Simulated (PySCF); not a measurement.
# C2H7NOSi: core binding energies at several levels of theory, part 2 of 3

PySCF 2.14.0. Atoms count from 0. Earlier steps stand in the parts before.

## 6. Core-electron binding energies: PBE, X2C

What the job is given:

```
{"job": {"kind": "xps", "xc": "PBE"}, "charge": 0, "multiplicity": 1}
C      1.959826     0.280035     0.250139
C      0.463836     0.352891     0.426462
O     -0.077175     1.048267     1.266106
N     -0.300660    -0.408387    -0.415575
Si    -2.058260    -0.307154    -0.214630
H      2.245466     0.628579    -0.754438
H      2.440278     0.912971     1.004483
H      2.314901    -0.756230     0.359107
H      0.154787    -0.988479    -1.109870
H     -2.483585    -0.786311     1.128308
H     -2.590566    -1.227722    -1.264318
H     -2.556268     1.072643    -0.464309
```

With the program's defaults for keys left out, this is: delta-SCF UKS PBE, pcX-2 on the ionised atom, pcseg-1 elsewhere, spin-free X2C.

Output:

```text
ground state, core basis on atom 0 (C), 140 functions
  cycle   1  E = -499.99735553  |g| = 8.64e-01
  cycle   2  E = -498.40514422  |g| = 2.64e+00
  cycle   3  E = -500.10043304  |g| = 4.80e-01
  cycle   4  E = -500.14552444  |g| = 2.15e-01
  cycle   5  E = -500.15415801  |g| = 7.42e-02
  cycle   6  E = -500.15537701  |g| = 1.65e-02
  cycle   7  E = -500.15544743  |g| = 3.00e-03
  cycle   8  E = -500.15545069  |g| = 1.38e-03
  cycle   9  E = -500.15545215  |g| = 2.35e-04
  E(ground) = -500.15520996 Eh
hole in C 1s of atom 0
  cycle   1  E = -488.93531925  |g| = 1.52e+00
  cycle   2  E = -487.78115160  |g| = 2.17e+00
  cycle   3  E = -489.29522733  |g| = 6.88e-01
  cycle   4  E = -489.29477930  |g| = 6.91e-01
  cycle   5  E = -489.46587541  |g| = 2.00e-01
  cycle   6  E = -489.48229527  |g| = 7.56e-02
  cycle   7  E = -489.48474378  |g| = 1.08e-02
  cycle   8  E = -489.48479032  |g| = 4.17e-03
  cycle   9  E = -489.48480015  |g| = 5.76e-04
  cycle  10  E = -489.48480079  |g| = 1.98e-04
  E(ion) = -489.48456873 Eh   <S^2> = 0.7603   hole on atom = 1.000   binding energy = 290.363 eV
ground state, core basis on atom 1 (C), 140 functions
  cycle   1  E = -500.16090772  |g| = 7.70e-02
  cycle   2  E = -500.16048044  |g| = 5.45e-02
  cycle   3  E = -500.16028984  |g| = 6.39e-02
  cycle   4  E = -500.16097214  |g| = 2.22e-02
  cycle   5  E = -500.16107955  |g| = 2.34e-03
  cycle   6  E = -500.16107984  |g| = 5.68e-04
  cycle   7  E = -500.16108024  |g| = 4.74e-05
  E(ground) = -500.16116805 Eh
hole in C 1s of atom 1
  cycle   1  E = -488.85470999  |g| = 1.53e+00
  cycle   2  E = -486.09550119  |g| = 2.69e+00
  cycle   3  E = -489.20630936  |g| = 5.61e-01
  cycle   4  E = -489.12876295  |g| = 7.70e-01
  cycle   5  E = -489.33149088  |g| = 4.04e-01
  cycle   6  E = -489.39964209  |g| = 8.85e-02
  cycle   7  E = -489.40238221  |g| = 4.06e-02
  cycle   8  E = -489.40310117  |g| = 7.02e-03
  cycle   9  E = -489.40312401  |g| = 1.70e-03
  cycle  10  E = -489.40312667  |g| = 3.58e-04
  E(ion) = -489.40313015 Eh   <S^2> = 0.7659   hole on atom = 1.000   binding energy = 292.741 eV
ground state, core basis on atom 2 (O), 140 functions
  cycle   1  E = -500.18213093  |g| = 1.18e-01
  cycle   2  E = -500.17934697  |g| = 1.29e-01
  cycle   3  E = -500.17986784  |g| = 1.17e-01
  cycle   4  E = -500.18242449  |g| = 1.31e-02
  cycle   5  E = -500.18246514  |g| = 1.15e-03
  cycle   6  E = -500.18246511  |g| = 6.19e-04
  cycle   7  E = -500.18246577  |g| = 1.24e-04
  E(ground) = -500.18251202 Eh
hole in O 1s of atom 2
  cycle   1  E = -479.64492778  |g| = 2.25e+00
  cycle   2  E = -478.68101644  |g| = 2.54e+00
  cycle   3  E = -480.23866608  |g| = 7.45e-01
  cycle   4  E = -480.20697498  |g| = 7.58e-01
  cycle   5  E = -480.47616162  |g| = 9.28e-02
  cycle   6  E = -480.47934396  |g| = 4.95e-02
  cycle   7  E = -480.48059299  |g| = 5.86e-03
  cycle   8  E = -480.48060958  |g| = 1.06e-03
  cycle   9  E = -480.48061077  |g| = 4.12e-04
  E(ion) = -480.48057084 Eh   <S^2> = 0.7574   hole on atom = 1.000   binding energy = 536.117 eV
ground state, core basis on atom 3 (N), 140 functions
  cycle   1  E = -500.16740288  |g| = 1.02e-01
  cycle   2  E = -500.16320311  |g| = 1.53e-01
  cycle   3  E = -500.16663958  |g| = 7.95e-02
  cycle   4  E = -500.16790008  |g| = 1.10e-02
  cycle   5  E = -500.16792751  |g| = 1.48e-03
  cycle   6  E = -500.16792617  |g| = 5.03e-04
  cycle   7  E = -500.16792746  |g| = 1.65e-04
  E(ground) = -500.16802979 Eh
hole in N 1s of atom 3
  cycle   1  E = -484.59899886  |g| = 1.89e+00
  cycle   2  E = -483.02243642  |g| = 2.67e+00
  cycle   3  E = -484.97018878  |g| = 9.08e-01
  cycle   4  E = -485.03296107  |g| = 8.28e-01
  cycle   5  E = -485.29924330  |g| = 1.06e-01
  cycle   6  E = -485.30310465  |g| = 5.11e-02
  cycle   7  E = -485.30435097  |g| = 1.10e-02
  cycle   8  E = -485.30440102  |g| = 2.16e-03
  cycle   9  E = -485.30440301  |g| = 5.75e-04
  cycle  10  E = -485.30440448  |g| = 1.79e-04
  E(ion) = -485.30447105 Eh   <S^2> = 0.7588   hole on atom = 1.000   binding energy = 404.458 eV
ground state, core basis on atom 4 (Si), 151 functions
  cycle   1  E = -500.22464563  |g| = 2.69e-01
  cycle   2  E = -500.22437715  |g| = 6.43e-02
  cycle   3  E = -500.22289417  |g| = 1.01e-01
  cycle   4  E = -500.22471448  |g| = 3.76e-02
  cycle   5  E = -500.22498508  |g| = 9.11e-03
  cycle   6  E = -500.22500117  |g| = 1.26e-03
  cycle   7  E = -500.22500010  |g| = 2.85e-04
  E(ground) = -500.22512908 Eh
hole in Si 1s of atom 4
  cycle   1  E = -431.38753066  |g| = 4.41e+00
  cycle   2  E = -430.10702782  |g| = 2.71e+00
  cycle   3  E = -430.05407630  |g| = 2.05e+00
  cycle   4  E = -432.27261931  |g| = 6.62e-01
  cycle   5  E = -432.33805363  |g| = 5.27e-01
  cycle   6  E = -432.45479905  |g| = 1.60e-01
  cycle   7  E = -432.46578907  |g| = 5.18e-02
  cycle   8  E = -432.46660115  |g| = 2.44e-02
  cycle   9  E = -432.46685460  |g| = 4.08e-03
  cycle  10  E = -432.46686352  |g| = 1.09e-03
  cycle  11  E = -432.46686410  |g| = 2.61e-04
  E(ion) = -432.46702097 Eh   <S^2> = 0.7514   hole on atom = 1.000   binding energy = 1843.792 eV
hole in Si 2p of atom 4
  cycle   1  E = -495.97444237  |g| = 1.23e+00
  cycle   2  E = -494.85841704  |g| = 1.71e+00
  cycle   3  E = -495.82971482  |g| = 9.99e-01
  cycle   4  E = -496.26617572  |g| = 2.50e-01
  cycle   5  E = -496.27257931  |g| = 2.38e-01
  cycle   6  E = -496.29772877  |g| = 3.96e-02
  cycle   7  E = -496.29854724  |g| = 1.01e-02
  cycle   8  E = -496.29860173  |g| = 3.25e-03
  cycle   9  E = -496.29860588  |g| = 8.01e-04
  cycle  10  E = -496.29860596  |g| = 4.44e-04
  E(ion) = -496.29875313 Eh   <S^2> = 0.7518   hole on atom = 1.002   binding energy = 106.842 eV
  2p3/2 = 106.591 eV   2p1/2 = 107.217 eV
```

Run time: 14 s. Hardware: 1 thread of Intel Xeon 6975P-C, shared host; peak memory 0.56 GiB.

Binding energies by hole, beside the orbital energy of the ground state; the difference holds orbital relaxation and, for a density functional, its self-interaction error:

```tsv
hole	stands for	environment	ΔSCF (eV; 2p as the shell's mean)	−ε (eV)	⟨S²⟩
C1s on C0	C0	methyl carbon α to a carbonyl	290.36	269.4	0.760
C1s on C1	C1	amide carbonyl carbon	292.74	271.8	0.766
O1s on O2	O2	amide-type carbonyl oxygen	536.12	509.8	0.757
N1s on N3	N3	amide-type nitrogen	404.46	381.2	0.759
Si1s on Si4	Si4	silicon bonded to N, 3 H	1843.79	1783.8	0.751
Si2p on Si4	Si4	silicon bonded to N, 3 H	106.80	94.4	0.752
```

With the spin-orbit splitting: Si4 2p3/2 106.59, 2p1/2 107.22 eV. The table gives each 2p level as the mean over the whole 2p shell (two parts 2p3/2, one part 2p1/2), which differs a little from the single hole in the log.

## 7. Core-electron binding energies: HF, X2C

Settings changed since step 6:

```diff
@@ -1,2 +1,2 @@
-{"job": {"kind": "xps", "xc": "PBE"}, "charge": 0, "multiplicity": 1}
+{"job": {"kind": "xps", "xc": "HF"}, "charge": 0, "multiplicity": 1}
 C      1.959826     0.280035     0.250139
```

Method: delta-SCF UKS HF, pcX-2 on the ionised atom, pcseg-1 elsewhere, spin-free X2C.

Output:

```text
ground state, core basis on atom 0 (C), 140 functions
  cycle   1  E = -498.55761204  |g| = 7.49e-01
  cycle   2  E = -498.63594815  |g| = 5.83e-01
  cycle   3  E = -498.69893919  |g| = 7.08e-02
  cycle   4  E = -498.70102323  |g| = 2.16e-02
  cycle   5  E = -498.70121072  |g| = 7.58e-03
  cycle   6  E = -498.70124858  |g| = 3.61e-03
  cycle   7  E = -498.70125807  |g| = 1.20e-03
  cycle   8  E = -498.70125897  |g| = 3.85e-04
  E(ground) = -498.70125897 Eh
hole in C 1s of atom 0
  cycle   1  E = -487.44919307  |g| = 1.49e+00
  cycle   2  E = -487.81103728  |g| = 7.38e-01
  cycle   3  E = -487.98582060  |g| = 1.21e-01
  cycle   4  E = -487.99096274  |g| = 4.73e-02
  cycle   5  E = -487.99195876  |g| = 1.69e-02
  cycle   6  E = -487.99238808  |g| = 9.99e-03
  cycle   7  E = -487.99258681  |g| = 4.58e-03
  cycle   8  E = -487.99263118  |g| = 1.29e-03
  cycle   9  E = -487.99263443  |g| = 6.39e-04
  cycle  10  E = -487.99263534  |g| = 5.06e-04
  cycle  11  E = -487.99263643  |g| = 4.17e-04
  E(ion) = -487.99263643 Eh   <S^2> = 0.7840   hole on atom = 1.000   binding energy = 291.396 eV
ground state, core basis on atom 1 (C), 140 functions
  cycle   1  E = -498.70968457  |g| = 3.39e-02
  cycle   2  E = -498.70982350  |g| = 8.85e-03
  cycle   3  E = -498.70983592  |g| = 4.48e-03
  cycle   4  E = -498.70983972  |g| = 8.42e-04
  cycle   5  E = -498.70983989  |g| = 2.30e-04
  E(ground) = -498.70983989 Eh
hole in C 1s of atom 1
  cycle   1  E = -487.34755921  |g| = 1.49e+00
  cycle   2  E = -487.59047709  |g| = 9.43e-01
  cycle   3  E = -487.86382775  |g| = 2.08e-01
  cycle   4  E = -487.87893737  |g| = 6.71e-02
  cycle   5  E = -487.88106938  |g| = 2.47e-02
  cycle   6  E = -487.88210951  |g| = 2.13e-02
  cycle   7  E = -487.88317011  |g| = 1.94e-02
  cycle   8  E = -487.88403614  |g| = 2.00e-02
  cycle   9  E = -487.88166469  |g| = 1.65e-02
  cycle  10  E = -487.88001083  |g| = 1.05e-02
  cycle  11  E = -487.88000462  |g| = 6.85e-03
  cycle  12  E = -487.88010568  |g| = 4.10e-03
  cycle  13  E = -487.88019554  |g| = 2.63e-03
  cycle  14  E = -487.88020535  |g| = 1.60e-03
  cycle  15  E = -487.88020954  |g| = 5.62e-04
  cycle  16  E = -487.88021021  |g| = 3.07e-04
  E(ion) = -487.88021021 Eh   <S^2> = 0.8508   hole on atom = 1.000   binding energy = 294.689 eV
ground state, core basis on atom 2 (O), 140 functions
  cycle   1  E = -498.73004844  |g| = 3.54e-02
  cycle   2  E = -498.73013077  |g| = 1.38e-02
  cycle   3  E = -498.73015726  |g| = 6.49e-03
  cycle   4  E = -498.73016448  |g| = 5.03e-04
  cycle   5  E = -498.73016460  |g| = 2.03e-04
  E(ground) = -498.73016460 Eh
hole in O 1s of atom 2
  cycle   1  E = -478.18817920  |g| = 2.20e+00
  cycle   2  E = -478.70781818  |g| = 1.19e+00
  cycle   3  E = -479.01263485  |g| = 1.17e-01
  cycle   4  E = -479.01737762  |g| = 3.67e-02
  cycle   5  E = -479.01808298  |g| = 1.56e-02
  cycle   6  E = -479.01835083  |g| = 6.43e-03
  cycle   7  E = -479.01839012  |g| = 2.45e-03
  cycle   8  E = -479.01840087  |g| = 1.28e-03
  cycle   9  E = -479.01840569  |g| = 7.60e-04
  cycle  10  E = -479.01840808  |g| = 5.40e-04
  cycle  11  E = -479.01840975  |g| = 3.17e-04
  E(ion) = -479.01840975 Eh   <S^2> = 0.7703   hole on atom = 1.000   binding energy = 536.384 eV
ground state, core basis on atom 3 (N), 140 functions
  cycle   1  E = -498.71563118  |g| = 4.79e-02
  cycle   2  E = -498.71583975  |g| = 2.78e-02
  cycle   3  E = -498.71597583  |g| = 6.20e-03
  cycle   4  E = -498.71598342  |g| = 5.91e-04
  cycle   5  E = -498.71598357  |g| = 2.31e-04
  E(ground) = -498.71598357 Eh
hole in N 1s of atom 3
  cycle   1  E = -483.13252628  |g| = 1.85e+00
  cycle   2  E = -483.52779115  |g| = 1.05e+00
  cycle   3  E = -483.82389143  |g| = 1.48e-01
  cycle   4  E = -483.83040194  |g| = 6.48e-02
  cycle   5  E = -483.83202532  |g| = 1.67e-02
  cycle   6  E = -483.83237084  |g| = 7.85e-03
  cycle   7  E = -483.83246466  |g| = 2.89e-03
  cycle   8  E = -483.83247962  |g| = 1.34e-03
  cycle   9  E = -483.83248466  |g| = 1.04e-03
  cycle  10  E = -483.83248924  |g| = 9.09e-04
  cycle  11  E = -483.83249862  |g| = 6.51e-04
  cycle  12  E = -483.83250617  |g| = 2.86e-04
  E(ion) = -483.83250617 Eh   <S^2> = 0.7775   hole on atom = 1.000   binding energy = 405.000 eV
ground state, core basis on atom 4 (Si), 151 functions
  cycle   1  E = -498.77203964  |g| = 7.55e-02
  cycle   2  E = -498.77230098  |g| = 1.39e-02
  cycle   3  E = -498.77232832  |g| = 7.64e-03
  cycle   4  E = -498.77234032  |g| = 1.20e-03
  cycle   5  E = -498.77234076  |g| = 5.17e-04
  cycle   6  E = -498.77234085  |g| = 1.25e-04
  E(ground) = -498.77234085 Eh
hole in Si 1s of atom 4
  cycle   1  E = -429.81398408  |g| = 4.31e+00
  cycle   2  E = -430.76120403  |g| = 9.93e-01
  cycle   3  E = -430.85149132  |g| = 8.00e-02
  cycle   4  E = -430.85314721  |g| = 1.95e-02
  cycle   5  E = -430.85333527  |g| = 6.77e-03
  cycle   6  E = -430.85337236  |g| = 3.31e-03
  cycle   7  E = -430.85338620  |g| = 1.85e-03
  cycle   8  E = -430.85339324  |g| = 9.07e-04
  cycle   9  E = -430.85339530  |g| = 3.70e-04
  E(ion) = -430.85339530 Eh   <S^2> = 0.7545   hole on atom = 1.000   binding energy = 1848.169 eV
hole in Si 2p of atom 4
  cycle   1  E = -494.52779330  |g| = 1.20e+00
  cycle   2  E = -494.81286832  |g| = 3.82e-01
  cycle   3  E = -494.83740848  |g| = 3.01e-02
  cycle   4  E = -494.83789568  |g| = 1.18e-02
  cycle   5  E = -494.83801974  |g| = 5.78e-03
  cycle   6  E = -494.83807680  |g| = 3.07e-03
  cycle   7  E = -494.83809695  |g| = 1.51e-03
  cycle   8  E = -494.83810159  |g| = 6.49e-04
  cycle   9  E = -494.83810223  |g| = 2.55e-04
  E(ion) = -494.83810223 Eh   <S^2> = 0.7592   hole on atom = 1.002   binding energy = 107.056 eV
  2p3/2 = 106.842 eV   2p1/2 = 107.437 eV
```

It took 14 s on 1 thread of Intel Xeon 6975P-C, shared host; peak memory 0.56 GiB.

The holes in one table. −ε is the ground-state orbital energy:

```tsv
hole	stands for	environment	ΔSCF (eV; 2p as the shell's mean)	−ε (eV)	⟨S²⟩
C1s on C0	C0	methyl carbon α to a carbonyl	291.40	306.2	0.784
C1s on C1	C1	amide carbonyl carbon	294.69 (doubtful)	309.2	0.851
O1s on O2	O2	amide-type carbonyl oxygen	536.38	559.0	0.770
N1s on N3	N3	amide-type nitrogen	405.00	424.1	0.777
Si1s on Si4	Si4	silicon bonded to N, 3 H	1848.17	1876.5	0.754
Si2p on Si4	Si4	silicon bonded to N, 3 H	107.04	115.5	0.759
```

Doubtful: the ion did not converge, its hole moved, or its ⟨S²⟩ is well above 0.75.

With the spin-orbit splitting: Si4 2p3/2 106.84, 2p1/2 107.44 eV. The table gives each 2p level as the mean over the whole 2p shell (two parts 2p3/2, one part 2p1/2), which differs a little from the single hole in the log.

## 8. X-ray photoelectron lines: SCAN, X2C

Settings changed since step 7:

```diff
@@ -1,2 +1,2 @@
-{"job": {"kind": "xps", "xc": "HF"}, "charge": 0, "multiplicity": 1}
+{"job": {"kind": "xps", "basis": "pcX-1"}, "charge": 0, "multiplicity": 1}
 C      1.959826     0.280035     0.250139
```

Method: delta-SCF UKS SCAN, pcX-1 on the ionised atom, pcseg-1 elsewhere, spin-free X2C.

Output:

```text
ground state, core basis on atom 0 (C), 119 functions
  cycle   1  E = -500.30721398  |g| = 7.87e-01
  cycle   2  E = -499.57333500  |g| = 1.96e+00
  cycle   3  E = -500.41106769  |g| = 3.37e-01
  cycle   4  E = -500.43463645  |g| = 1.12e-01
  cycle   5  E = -500.43715661  |g| = 3.76e-02
  cycle   6  E = -500.43748391  |g| = 7.22e-03
  cycle   7  E = -500.43749688  |g| = 8.95e-04
  cycle   8  E = -500.43749632  |g| = 5.05e-04
  cycle   9  E = -500.43749711  |g| = 8.09e-05
  E(ground) = -500.48016795 Eh
hole in C 1s of atom 0
  cycle   1  E = -489.18213101  |g| = 1.50e+00
  cycle   2  E = -488.47330551  |g| = 1.85e+00
  cycle   3  E = -489.59870712  |g| = 5.83e-01
  cycle   4  E = -489.61994268  |g| = 5.34e-01
  cycle   5  E = -489.72597013  |g| = 1.31e-01
  cycle   6  E = -489.73276501  |g| = 5.67e-02
  cycle   7  E = -489.73419124  |g| = 5.92e-03
  cycle   8  E = -489.73420985  |g| = 3.54e-03
  cycle   9  E = -489.73421869  |g| = 1.22e-03
  cycle  10  E = -489.73421930  |g| = 4.68e-04
  E(ion) = -489.77569289 Eh   <S^2> = 0.7675   hole on atom = 1.000   binding energy = 291.284 eV
ground state, core basis on atom 1 (C), 119 functions
  cycle   1  E = -500.43619337  |g| = 4.76e-02
  cycle   2  E = -500.43563969  |g| = 6.89e-02
  cycle   3  E = -500.43656551  |g| = 2.13e-02
  cycle   4  E = -500.43665369  |g| = 5.21e-03
  cycle   5  E = -500.43666307  |g| = 1.05e-03
  cycle   6  E = -500.43666092  |g| = 2.97e-04
  E(ground) = -500.47933966 Eh
hole in C 1s of atom 1
  cycle   1  E = -489.08667284  |g| = 1.51e+00
  cycle   2  E = -486.86874029  |g| = 2.39e+00
  cycle   3  E = -489.44586206  |g| = 5.65e-01
  cycle   4  E = -489.43303442  |g| = 6.69e-01
  cycle   5  E = -489.58704842  |g| = 3.33e-01
  cycle   6  E = -489.63544084  |g| = 7.22e-02
  cycle   7  E = -489.63742903  |g| = 2.64e-02
  cycle   8  E = -489.63772969  |g| = 5.62e-03
  cycle   9  E = -489.63774935  |g| = 2.06e-03
  cycle  10  E = -489.63775338  |g| = 1.12e-03
  cycle  11  E = -489.63775622  |g| = 5.99e-04
  cycle  12  E = -489.63775545  |g| = 2.21e-04
  E(ion) = -489.67854298 Eh   <S^2> = 0.7794   hole on atom = 1.000   binding energy = 293.905 eV
ground state, core basis on atom 2 (O), 119 functions
  cycle   1  E = -500.43969942  |g| = 4.02e-02
  cycle   2  E = -500.43933987  |g| = 5.33e-02
  cycle   3  E = -500.43990770  |g| = 1.83e-02
  cycle   4  E = -500.43995131  |g| = 8.80e-03
  cycle   5  E = -500.43996792  |g| = 1.60e-03
  cycle   6  E = -500.43996801  |g| = 2.43e-04
  E(ground) = -500.47983725 Eh
hole in O 1s of atom 2
  cycle   1  E = -479.87268146  |g| = 2.22e+00
  cycle   2  E = -479.30086190  |g| = 2.23e+00
  cycle   3  E = -480.51876085  |g| = 6.47e-01
  cycle   4  E = -480.53826907  |g| = 5.71e-01
  cycle   5  E = -480.69461797  |g| = 7.34e-02
  cycle   6  E = -480.69678817  |g| = 3.36e-02
  cycle   7  E = -480.69736053  |g| = 4.88e-03
  cycle   8  E = -480.69737483  |g| = 2.19e-03
  cycle   9  E = -480.69737788  |g| = 1.18e-03
  cycle  10  E = -480.69737910  |g| = 5.08e-04
  cycle  11  E = -480.69738016  |g| = 2.40e-04
  E(ion) = -480.73941525 Eh   <S^2> = 0.7640   hole on atom = 1.000   binding energy = 537.164 eV
ground state, core basis on atom 3 (N), 119 functions
  cycle   1  E = -500.43850076  |g| = 3.81e-02
  cycle   2  E = -500.43807931  |g| = 5.72e-02
  cycle   3  E = -500.43873098  |g| = 5.15e-03
  cycle   4  E = -500.43873321  |g| = 4.81e-03
  cycle   5  E = -500.43873684  |g| = 1.43e-03
  cycle   6  E = -500.43873769  |g| = 1.44e-04
  E(ground) = -500.47971820 Eh
hole in N 1s of atom 3
  cycle   1  E = -484.83805621  |g| = 1.87e+00
  cycle   2  E = -483.81723161  |g| = 2.30e+00
  cycle   3  E = -485.29064855  |g| = 7.89e-01
  cycle   4  E = -485.37795022  |g| = 6.41e-01
  cycle   5  E = -485.53822090  |g| = 7.66e-02
  cycle   6  E = -485.54032015  |g| = 3.11e-02
  cycle   7  E = -485.54081753  |g| = 5.35e-03
  cycle   8  E = -485.54083321  |g| = 1.61e-03
  cycle   9  E = -485.54083370  |g| = 7.87e-04
  cycle  10  E = -485.54083398  |g| = 3.24e-04
  E(ion) = -485.58033729 Eh   <S^2> = 0.7652   hole on atom = 1.000   binding energy = 405.433 eV
ground state, core basis on atom 4 (Si), 131 functions
  cycle   1  E = -500.53541366  |g| = 1.85e-01
  cycle   2  E = -500.53468227  |g| = 7.55e-02
  cycle   3  E = -500.53301497  |g| = 1.13e-01
  cycle   4  E = -500.53569895  |g| = 2.49e-02
  cycle   5  E = -500.53580574  |g| = 6.85e-03
  cycle   6  E = -500.53581421  |g| = 4.75e-04
  E(ground) = -500.53684322 Eh
hole in Si 1s of atom 4
  cycle   1  E = -431.59326892  |g| = 4.35e+00
  cycle   2  E = -431.20655556  |g| = 2.30e+00
  cycle   3  E = -431.48017025  |g| = 1.47e+00
  cycle   4  E = -432.49663785  |g| = 5.84e-01
  cycle   5  E = -432.58166709  |g| = 3.62e-01
  cycle   6  E = -432.63784643  |g| = 9.65e-02
  cycle   7  E = -432.64171336  |g| = 3.32e-02
  cycle   8  E = -432.64210178  |g| = 1.22e-02
  cycle   9  E = -432.64217084  |g| = 2.53e-03
  cycle  10  E = -432.64217381  |g| = 6.88e-04
  cycle  11  E = -432.64217327  |g| = 1.87e-04
  E(ion) = -432.65163212 Eh   <S^2> = 0.7522   hole on atom = 1.000   binding energy = 1847.251 eV
hole in Si 2p of atom 4
  cycle   1  E = -496.25017986  |g| = 1.23e+00
  cycle   2  E = -495.87437525  |g| = 1.26e+00
  cycle   3  E = -496.36254131  |g| = 6.51e-01
  cycle   4  E = -496.54523697  |g| = 2.14e-01
  cycle   5  E = -496.55653031  |g| = 1.37e-01
  cycle   6  E = -496.56500804  |g| = 2.19e-02
  cycle   7  E = -496.56526515  |g| = 4.44e-03
  cycle   8  E = -496.56527623  |g| = 1.68e-03
  cycle   9  E = -496.56527656  |g| = 5.39e-04
  cycle  10  E = -496.56527710  |g| = 1.85e-04
  E(ion) = -496.57697952 Eh   <S^2> = 0.7516   hole on atom = 1.003   binding energy = 107.753 eV
  2p3/2 = 107.505 eV   2p1/2 = 108.127 eV
```

It took 17 s on 1 thread of Intel Xeon 6975P-C, shared host; peak memory 0.56 GiB.

The holes in one table. −ε is the ground-state orbital energy:

```tsv
hole	stands for	environment	ΔSCF (eV; 2p as the shell's mean)	−ε (eV)	⟨S²⟩
C1s on C0	C0	methyl carbon α to a carbonyl	291.28	273.9	0.767
C1s on C1	C1	amide carbonyl carbon	293.90	276.5	0.779
O1s on O2	O2	amide-type carbonyl oxygen	537.16	515.6	0.764
N1s on N3	N3	amide-type nitrogen	405.43	386.4	0.765
Si1s on Si4	Si4	silicon bonded to N, 3 H	1847.25	1793.8	0.752
Si2p on Si4	Si4	silicon bonded to N, 3 H	107.71	96.7	0.752
```

With the spin-orbit splitting: Si4 2p3/2 107.51, 2p1/2 108.13 eV. The table gives each 2p level as the mean over the whole 2p shell (two parts 2p3/2, one part 2p1/2), which differs a little from the single hole in the log.

(Part 2 of 3 ends here.)
